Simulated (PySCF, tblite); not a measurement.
**C7H12GeO: geometry, infrared bands and NMR shifts**

What infrared bands and NMR shifts should C7H12GeO (`CC(C)[O][GeH]1[CH]=CC=[CH]1`) show?

Programs: tblite 0.8.0 and PySCF 2.14.0, with density-fitted response routines of our own. Each step states its level of theory. These are calculated values for one molecule in the gas phase, unless marked as measured. Atoms are numbered from 0 throughout.

## (1) The starting structure

21 atoms, charge 0, multiplicity 1; geometry from: force field or distance geometry start.

Bonds of the start (Å): C0–C1 1.51, C1–C2 1.50, C1–O3 1.40, O3–Ge4 1.76, Ge4–C5 1.93, C5–C6 1.32, C6–C7 1.40, C7–C8 1.31, C8–Ge4 1.94, C0–H9 1.11, C0–H10 1.11, C0–H11 1.09, C1–H12 1.13, C2–H13 1.12, C2–H14 1.12, C2–H15 1.12, Ge4–H16 1.53, C5–H17 1.09, C6–H18 1.13, C7–H19 1.12, C8–H20 1.07.

## (2) Optimising the geometry with GFN2-xTB

The job: settings as JSON, then the geometry in Å.

```
{"job": {"kind": "relax", "xc": "GFN2-xTB", "basis": "xTB"}, "charge": 0, "multiplicity": 1}
C     -2.729300     0.938400    -0.205900
C     -1.699900    -0.118000     0.107200
C     -2.227300    -1.503500    -0.110500
O     -0.498400     0.118600    -0.563400
Ge     0.853400     0.486300     0.504200
C      2.103000    -0.973500     0.717600
C      3.235300    -0.570300     0.171400
C      3.316100     0.703600    -0.399600
C      2.259400     1.477800    -0.395700
H     -3.733900     0.486400    -0.345000
H     -2.793200     1.706900     0.592500
H     -2.391500     1.455500    -1.106000
H     -1.467200    -0.000500     1.202500
H     -1.469400    -2.315700     0.010900
H     -2.668200    -1.614100    -1.139500
H     -3.013200    -1.704000     0.663200
H      0.498300     1.090500     1.866700
H      1.904000    -1.926600     1.200000
H      4.110100    -1.278400     0.200900
H      4.256800     1.091300    -0.878200
H      2.146100     2.466500    -0.784400
```

Launch:

```console
$ OMP_NUM_THREADS=1 python probes_run.py task.json out
```

One launch serves the whole session: the jobs run in the order shown.

Standard output:

```text
step      E/eV     max force
  0    -735.12832    3.605
  1    -735.41791    1.331
  2    -735.46603    0.549
  3    -735.49956    0.490
  4    -735.55688    0.667
  5    -735.59825    0.507
  6    -735.63226    0.391
  7    -735.65297    0.331
  8    -735.67028    0.328
  9    -735.68661    0.341
 10    -735.70089    0.225
 11    -735.71071    0.189
 12    -735.71690    0.168
 13    -735.72132    0.168
 14    -735.72553    0.141
 15    -735.72963    0.155
 16    -735.73321    0.170
 17    -735.73618    0.140
 18    -735.73916    0.121
 19    -735.74292    0.141
 20    -735.74783    0.208
 21    -735.75345    0.231
 22    -735.75923    0.230
 23    -735.76514    0.215
 24    -735.77152    0.207
 25    -735.77858    0.256
 26    -735.78519    0.286
 27    -735.79031    0.200
 28    -735.79387    0.151
 29    -735.79661    0.168
 30    -735.79937    0.135
 31    -735.80229    0.126
 32    -735.80511    0.128
 33    -735.80764    0.163
 34    -735.80993    0.181
 35    -735.81237    0.143
 36    -735.81501    0.131
 37    -735.81700    0.141
 38    -735.81969    0.163
 39    -735.82252    0.173
 40    -735.82521    0.156
 41    -735.82720    0.126
 42    -735.82890    0.107
 43    -735.83084    0.113
 44    -735.83296    0.147
 45    -735.83504    0.155
 46    -735.83678    0.120
 47    -735.83802    0.088
 48    -735.83869    0.087
 49    -735.83957    0.088
 50    -735.84018    0.073
 51    -735.84077    0.060
 52    -735.84128    0.071
 53    -735.84184    0.085
 54    -735.84241    0.079
 55    -735.84286    0.049
 56    -735.84314    0.034
 57    -735.84333    0.036
 58    -735.84351    0.041
 59    -735.84374    0.040
 60    -735.84402    0.039
 61    -735.84426    0.031
 62    -735.84446    0.032
 63    -735.84467    0.032
 64    -735.84492    0.035
 65    -735.84520    0.035
 66    -735.84545    0.034
 67    -735.84565    0.031
 68    -735.84583    0.032
 69    -735.84599    0.028
 70    -735.84612    0.032
 71    -735.84623    0.033
 72    -735.84638    0.032
 73    -735.84659    0.041
 74    -735.84685    0.037
 75    -735.84710    0.038
 76    -735.84730    0.033
 77    -735.84745    0.022
 78    -735.84754    0.017
 79    -735.84760    0.016
 80    -735.84765    0.017
 81    -735.84772    0.020
 82    -735.84781    0.025
 83    -735.84792    0.024
 84    -735.84803    0.024
 85    -735.84813    0.024
 86    -735.84827    0.034
 87    -735.84849    0.051
 88    -735.84878    0.054
 89    -735.84906    0.034
 90    -735.84930    0.036
 91    -735.84952    0.036
 92    -735.84980    0.051
 93    -735.85011    0.052
 94    -735.85040    0.034
 95    -735.85064    0.032
 96    -735.85089    0.038
 97    -735.85126    0.065
 98    -735.85188    0.080
 99    -735.85269    0.070
100    -735.85369    0.089
101    -735.85491    0.100
102    -735.85646    0.135
103    -735.85794    0.167
104    -735.86033    0.149
105    -735.86302    0.088
106    -735.86436    0.071
107    -735.86497    0.051
108    -735.86548    0.050
109    -735.86599    0.061
110    -735.86652    0.066
111    -735.86704    0.043
112    -735.86750    0.046
113    -735.86781    0.050
114    -735.86805    0.038
115    -735.86818    0.025
116    -735.86823    0.018
117    -735.86828    0.019
118    -735.86834    0.019
119    -735.86840    0.017
120    -735.86846    0.020
121    -735.86851    0.018
122    -735.86855    0.015
123    -735.86861    0.019
124    -735.86868    0.021
125    -735.86876    0.025
126    -735.86885    0.024
127    -735.86894    0.030
128    -735.86905    0.034
129    -735.86922    0.038
130    -735.86946    0.044
131    -735.86969    0.033
132    -735.86992    0.036
133    -735.87017    0.041
134    -735.87049    0.056
135    -735.87091    0.058
136    -735.87140    0.048
137    -735.87188    0.046
138    -735.87229    0.047
139    -735.87262    0.070
140    -735.87291    0.055
141    -735.87327    0.042
142    -735.87374    0.046
143    -735.87396    0.045
144    -735.87418    0.031
145    -735.87432    0.027
146    -735.87443    0.026
147    -735.87456    0.030
148    -735.87468    0.021
149    -735.87473    0.022
150    -735.87478    0.016
151    -735.87484    0.016
152    -735.87489    0.017
153    -735.87494    0.014
154    -735.87498    0.014
155    -735.87502    0.013
156    -735.87508    0.016
157    -735.87514    0.016
158    -735.87521    0.020
159    -735.87528    0.023
160    -735.87536    0.023
161    -735.87548    0.021
162    -735.87566    0.027
163    -735.87592    0.035
164    -735.87616    0.044
165    -735.87641    0.041
166    -735.87659    0.030
167    -735.87685    0.023
168    -735.87702    0.022
169    -735.87723    0.027
170    -735.87735    0.025
171    -735.87747    0.023
172    -735.87755    0.018
173    -735.87760    0.014
174    -735.87763    0.015
175    -735.87766    0.012
176    -735.87770    0.011
177    -735.87775    0.012
178    -735.87780    0.014
179    -735.87785    0.014
180    -735.87789    0.019
181    -735.87795    0.024
182    -735.87805    0.031
183    -735.87821    0.031
184    -735.87847    0.031
185    -735.87884    0.037
186    -735.87922    0.037
187    -735.87954    0.038
188    -735.87979    0.038
189    -735.87995    0.032
190    -735.88013    0.024
191    -735.88026    0.020
192    -735.88036    0.018
193    -735.88042    0.018
194    -735.88047    0.016
195    -735.88051    0.012
196    -735.88055    0.014
197    -735.88059    0.012
198    -735.88062    0.010
199    -735.88065    0.012
200    -735.88068    0.013
201    -735.88070    0.013
202    -735.88073    0.010
```

Along the way: (not every step is listed)

| step | energy from step 0 (eV) | largest force (eV/Å) |
| --- | --- | --- |
| 0 | 0.0000 | 3.6054 |
| 1 | -0.2896 | 1.3307 |
| 2 | -0.3377 | 0.5489 |
| 3 | -0.3712 | 0.4897 |
| 4 | -0.4286 | 0.6667 |
| 5 | -0.4699 | 0.5070 |
| 6 | -0.5039 | 0.3910 |
| 7 | -0.5246 | 0.3315 |
| 8 | -0.5420 | 0.3279 |
| 26 | -0.6569 | 0.2859 |
| 44 | -0.7046 | 0.1474 |
| 62 | -0.7161 | 0.0325 |
| 80 | -0.7193 | 0.0173 |
| 98 | -0.7236 | 0.0804 |
| 116 | -0.7399 | 0.0179 |
| 134 | -0.7422 | 0.0558 |
| 152 | -0.7466 | 0.0172 |
| 170 | -0.7490 | 0.0254 |
| 188 | -0.7515 | 0.0385 |
| 197 | -0.7523 | 0.0116 |
| 198 | -0.7523 | 0.0105 |
| 199 | -0.7523 | 0.0121 |
| 200 | -0.7524 | 0.0130 |
| 201 | -0.7524 | 0.0130 |
| 202 | -0.7524 | 0.0095 |

Distances of close pairs at the start and the end, largest changes first:

| bond | before (Å) | after (Å) | change (Å) |
| --- | --- | --- | --- |
| C6–C7 | 1.398 | 1.464 | +0.066 |
| C6–H18 | 1.126 | 1.082 | -0.044 |
| C7–H19 | 1.124 | 1.082 | -0.042 |
| Ge4–C5 | 1.933 | 1.975 | +0.042 |
| C2–H14 | 1.125 | 1.088 | -0.037 |
| C2–H15 | 1.121 | 1.087 | -0.034 |
| C2–H13 | 1.118 | 1.090 | -0.027 |
| C1–C2 | 1.498 | 1.524 | +0.026 |

The final coordinates are the input of the step that follows.

## (3) Harmonic vibrations with GFN2-xTB

The job: settings as JSON, then the geometry in Å.

```
{"job": {"kind": "ir", "xc": "GFN2-xTB", "basis": "xTB"}, "charge": 0, "multiplicity": 1}
C     -2.866678     0.780005    -0.620039
C     -1.859050     0.195529     0.365548
C     -1.849552    -1.327796     0.313116
O     -0.594653     0.732089     0.031192
Ge     0.923242     0.446540     0.876591
C      1.945522    -1.152460     0.328668
C      3.037097    -0.733581    -0.314111
C      3.233631     0.707756    -0.478243
C      2.313344     1.534185     0.024105
H     -3.870865     0.443761    -0.376074
H     -2.833474     1.865422    -0.578951
H     -2.615874     0.465239    -1.629702
H     -2.129297     0.511483     1.385066
H     -1.153732    -1.715725     1.057544
H     -1.524775    -1.656712    -0.671344
H     -2.842277    -1.721177     0.516315
H      0.659601     0.588604     2.375831
H      1.734592    -2.195816     0.490549
H      3.783089    -1.401310    -0.724686
H      4.114758     1.046305    -1.007119
H      2.386431     2.604601    -0.055323
```

Standard output:

```text
mode    cm-1     km/mol
  1      30.2      0.63
  2      40.6      0.58
  3      71.9      0.74
  4     119.7      4.31
  5     161.6      1.51
  6     189.4      0.01
  7     238.7      0.18
  8     270.9      2.79
  9     324.2     26.90
 10     371.6      9.78
 11     379.8     13.97
 12     407.2     14.36
 13     468.1     12.64
 14     514.4     34.10
 15     547.8     48.41
 16     560.8    111.36
 17     641.6     40.81
 18     672.2     25.01
 19     707.3    128.89
 20     768.4     39.20
 21     775.1     13.23
 22     875.8     35.09
 23     909.2      0.03
 24     912.0      0.43
 25     938.8      2.30
 26     968.5      0.71
 27     970.1     19.46
 28     975.0     48.17
 29    1105.2      2.34
 30    1107.3      0.47
 31    1139.5     80.46
 32    1156.0     76.58
 33    1167.4     20.20
 34    1247.2      0.60
 35    1302.9      1.75
 36    1318.6     18.03
 37    1322.8     17.42
 38    1388.8     10.51
 39    1401.2      6.46
 40    1471.6      1.17
 41    1480.9      4.42
 42    1482.8      0.69
 43    1496.4      3.97
 44    1551.9      2.84
 45    1623.3      3.70
 46    1778.7    514.13
 47    2836.6     81.10
 48    2994.0     47.98
 49    3032.4      7.35
 50    3036.0      6.53
 51    3040.7     69.78
 52    3041.4     19.03
 53    3044.3     37.88
 54    3048.5     23.96
 55    3051.3     89.20
 56    3089.8     30.13
 57    3100.7     41.91
```

The strongest bands and the atoms that carry them (share of the mass-weighted mode):

| cm⁻¹ | km/mol | atoms |
| --- | --- | --- |
| 561 | 111.4 | O3 47 %, H16 13 %, C1 12 % |
| 707 | 128.9 | H20 22 %, H17 21 %, H16 16 %, H18 14 % |
| 1140 | 80.5 | C1 35 %, H12 15 %, C2 11 % |
| 1156 | 76.6 | C1 38 %, H12 16 %, C0 11 % |
| 1779 | 514.1 | H16 98 % |
| 2837 | 81.1 | H12 93 % |
| 3041 | 69.8 | H9 53 %, H15 34 % |
| 3051 | 89.2 | H19 59 %, H18 31 % |

## (4) Shielding tensors: PBE0/pcSseg-1

Same as in step 3 but for these lines:

```diff
@@ -1,2 +1,2 @@
-{"job": {"kind": "ir", "xc": "GFN2-xTB", "basis": "xTB"}, "charge": 0, "multiplicity": 1}
+{"job": {"kind": "nmr", "xc": "PBE0", "basis": "pcSseg-1"}, "charge": 0, "multiplicity": 1}
 C     -2.866678     0.780005    -0.620039
```

With the program's defaults for keys left out, this is: GIAO PBE0/pcSseg-1 NMR shielding, non-relativistic, gas phase.

Standard output:

```text
coarse grid: 78520 points
cycle   1  E = -2425.0528243943  dE =  4.853e-01  |g| = 1.169e+00  |ddm| = 4.240e+00
cycle   2  E = -2424.8010924534  dE =  2.517e-01  |g| = 1.622e+00  |ddm| = 2.043e+00
cycle   3  E = -2425.2089004491  dE = -4.078e-01  |g| = 3.149e-01  |ddm| = 1.575e+00
cycle   4  E = -2425.2264985474  dE = -1.760e-02  |g| = 7.832e-02  |ddm| = 2.853e-01
cycle   5  E = -2425.2274825779  dE = -9.840e-04  |g| = 1.680e-02  |ddm| = 7.684e-02
cycle   6  E = -2425.2275342402  dE = -5.166e-05  |g| = 9.065e-03  |ddm| = 2.227e-02
cycle   7  E = -2425.2275557528  dE = -2.151e-05  |g| = 1.805e-03  |ddm| = 8.889e-03
cycle   8  E = -2425.2275565615  dE = -8.087e-07  |g| = 4.096e-04  |ddm| = 1.931e-03
final grid: 167168 points
cycle   9  E = -2425.2276731528  dE = -2.984e-08  |g| = 5.038e-04  |ddm| = 2.041e-03
cycle  10  E = -2425.2276730812  dE =  7.161e-08  |g| = 7.330e-04  |ddm| = 1.035e-03
cycle  11  E = -2425.2276732108  dE = -1.295e-07  |g| = 1.239e-04  |ddm| = 6.730e-04
cycle  12  E = -2425.2276732144  dE = -3.672e-09  |g| = 7.144e-06  |ddm| = 9.818e-05
cycle  13  E = -2425.2276732145  dE = -1.774e-11  |g| = 3.849e-06  |ddm| = 1.057e-05
converged SCF energy = -2425.2276732145

GIAO shielding tensors (ppm)
atom      isotropic    diamagn.    paramagn.     s11        s22        s33       span
  0 C      158.975     247.201     -88.226    140.104    150.232    186.590     46.486
  1 C      114.814     239.260    -124.446     87.283     99.975    157.184     69.901
  2 C      157.386     251.618     -94.232    140.495    148.524    183.140     42.645
  3 O      265.918     406.175    -140.257    218.546    279.087    300.119     81.573
  4 Ge    1335.198    2754.515   -1419.317   1233.137   1347.086   1425.371    192.235
  5 C       50.322     260.869    -210.548    -58.720     40.604    169.081    227.801
  6 C       35.207     255.344    -220.137    -84.971     46.955    143.636    228.607
  7 C       34.274     255.709    -221.436    -87.433     44.460    145.795    233.228
  8 C       53.715     260.828    -207.113    -54.015     44.049    171.110    225.125
  9 H       30.788      28.393       2.395     26.466     28.352     37.545     11.079
 10 H       30.096      29.489       0.607     25.883     28.204     36.199     10.316
 11 H       30.511      30.427       0.084     27.529     29.103     34.900      7.370
 12 H       27.537      30.722      -3.185     24.313     26.643     31.655      7.342
 13 H       30.329      32.893      -2.564     25.850     30.608     34.530      8.680
 14 H       30.511      32.700      -2.189     27.698     29.401     34.435      6.737
 15 H       30.552      30.263       0.289     26.019     28.355     37.281     11.262
 16 H       25.814      28.744      -2.930     19.737     20.974     36.729     16.992
 17 H       25.504      32.998      -7.494     23.109     25.290     28.113      5.004
 18 H       24.606      30.522      -5.917     22.180     23.422     28.216      6.036
 19 H       24.586      29.568      -4.982     22.187     23.551     28.020      5.833
 20 H       25.513      31.893      -6.380     23.652     25.327     27.559      3.907
```

It took 2.1 min on 1 thread of Arm Neoverse N1, shared host; peak memory 1.1 GiB.

Shifts follow as δ = σ(reference) − σ, with reference shieldings (ppm) from runs at the same level and on the same kind of geometry: 1H TMS 31.72, 13C TMS 186.9, 17O H2O 336.1, 73Ge GeMe4 1331. The references are single molecules in the gas phase, so shifts against H2O, NH3, PH3, H3PO4 or CFCl3 are not on the usual liquid scales and can be off by tens of ppm. Atoms listed in one row are averaged.

| atoms | environment | σ (ppm) | δ (ppm) |
| --- | --- | --- | --- |
| C6, C7 | alkene CH | 34.7 | 152.2 |
| C5, C8 | alkene CH | 52.0 | 134.9 |
| C1 | sp3 CH bonded to O | 114.8 | 72.1 |
| C0, C2 | methyl carbon | 158.2 | 28.7 |
| H18, H19 | hydrogen on an alkene CH | 24.60 | 7.12 |
| H17, H20 | hydrogen on an alkene CH | 25.51 | 6.21 |
| H16 | hydrogen on a germanium bonded to 2 C, O, in a 5-membered ring | 25.81 | 5.90 |
| H12 | hydrogen on an sp3 CH bonded to O | 27.54 | 4.18 |
| H9, H10, H11, H13, H14, H15 | hydrogen on a methyl carbon | 30.46 | 1.25 |
| O3 | oxygen bonded to C, Ge | 265.9 | 70.2 |
| Ge4 | germanium bonded to 2 C, O, H, in a 5-membered ring | 1335 | -4 |

The run also stored atomic charges by several schemes (e):

| atoms | Mulliken | IAO | Hirshfeld | ESP fit |
| --- | --- | --- | --- | --- |
| C0, C2 | -0.24 | -0.43 | -0.13 | -0.57 |
| C1 | -0.02 | 0.12 | 0.05 | 0.57 |
| O3 | -0.72 | -0.61 | -0.24 | -0.48 |
| Ge4 | 1.05 | 0.96 | 0.43 | 0.67 |
| C5, C8 | -0.42 | -0.41 | -0.14 | -0.44 |
| C6, C7 | -0.07 | -0.14 | -0.05 | -0.03 |

Mayer bond orders: C0–C1 1.04, C1–C2 1.03, C1–O3 0.88, O3–Ge4 0.82, Ge4–C5 0.84, C5–C6 1.80, C6–C7 1.07, C7–C8 1.80, C8–Ge4 0.88.

Ring of atoms Ge4, C5, C6, C7, C8: NICS(0) 1.8, NICS(1) -0.9, NICS(1)zz 4.5 ppm (means of both faces).

Orbitals, density, ELF and potential are computed afterwards from the orbital file.

Frontier orbitals at PBE0/pcSseg-1, with the share of their density that lies nearest to each atom:

| orbital | energy (eV) | lies on |
| --- | --- | --- |
| HOMO | -6.75 | C5, C8 about 28 % each; C6, C7 about 15 % each |
| LUMO | -1.57 | C5, C8 about 20 % each; C6, C7 about 14 % each; Ge4 7 % |

ELF in a plane through or near 8 of the atoms.

Values, 10 rows by 14 columns:
```
0.00 0.00 0.00 0.00 0.00 0.00 0.00 0.00 0.00 0.00 0.00 0.00 0.00 0.00
0.00 0.00 0.00 0.00 0.02 0.01 0.00 0.00 0.00 0.00 0.00 0.00 0.00 0.00
0.00 0.00 0.00 0.09 0.99 0.91 0.01 0.00 0.00 0.87 0.84 0.01 0.00 0.00
0.00 0.00 0.09 0.08 0.71 0.68 0.06 0.57 0.19 0.84 0.86 0.07 0.00 0.00
0.00 0.00 0.48 0.61 0.84 0.78 0.20 0.59 0.72 0.87 0.68 0.98 0.06 0.00
0.00 0.00 0.03 0.60 0.45 0.48 0.30 0.40 0.48 0.74 0.04 0.35 0.00 0.00
0.00 0.00 0.09 0.57 0.88 0.71 0.55 0.03 0.68 0.39 0.99 0.04 0.00 0.00
0.00 0.00 0.01 0.03 0.30 1.00 0.82 0.05 0.70 0.36 0.97 0.04 0.00 0.00
0.00 0.00 0.00 0.00 0.03 0.64 0.06 0.00 0.01 0.01 0.00 0.00 0.00 0.00
0.00 0.00 0.00 0.00 0.00 0.00 0.00 0.00 0.00 0.00 0.00 0.00 0.00 0.00
```
The map spans 13.5 Å across and 10.2 Å up, centred on the molecule. Atoms in the plane (x, y in Å): C1 (1.9, 0.2), C2 (1.9, -1.3), O3 (0.6, 0.7), C5 (-1.9, -1.3), C8 (-2.4, 1.4), H15 (2.9, -1.7), H17 (-1.7, -2.3), H20 (-2.5, 2.5).

On the surface of density 0.002 e/bohr³ the electrostatic potential runs from -1.46 V near O3 to 0.83 V near H13.

## (5) Summary of results

| quantity | value |
| --- | --- |
| strongest single infrared mode (GFN2-xTB) | 1779 cm⁻¹, 514 km/mol |
| zero-point energy (GFN2-xTB) | 103.9 kcal/mol |
| 13C shifts against TMS (PBE0/pcSseg-1, means over atoms taken as alike) | 152.2, 134.9, 72.1, 28.7 ppm |
| 1H shifts against TMS (PBE0/pcSseg-1, means over atoms taken as alike) | 7.12, 6.21, 5.90, 4.18, 1.25 ppm |
| 17O shifts against H2O (PBE0/pcSseg-1) | 70.2 ppm |
| 73Ge shifts against GeMe4 (PBE0/pcSseg-1) | -4 ppm |
| surface potential, least and greatest | -1.46 V and 0.83 V |

**Reading.** The optimisation took 202 steps and gained 0.752 eV; among the close pairs (by a distance rule), C6–C7 changed most, from 1.398 to 1.464 Å. No mode is imaginary among the 57: a minimum at this level. The strongest single mode, at 1779 cm⁻¹, moves mainly H16. GFN2-xTB is a fitted tight-binding method: band positions and strengths are rough. Its intensities can rank the bands wrongly. At PBE0/pcSseg-1, counted by nearest atom on the grid, the HOMO lies on C5, C8 about 28 % each; C6, C7 about 15 % each, the LUMO on C5, C8 about 20 % each; C6, C7 about 14 % each. Spin-orbit coupling is left out, which matters for shieldings and couplings at and beside the heavy atoms.
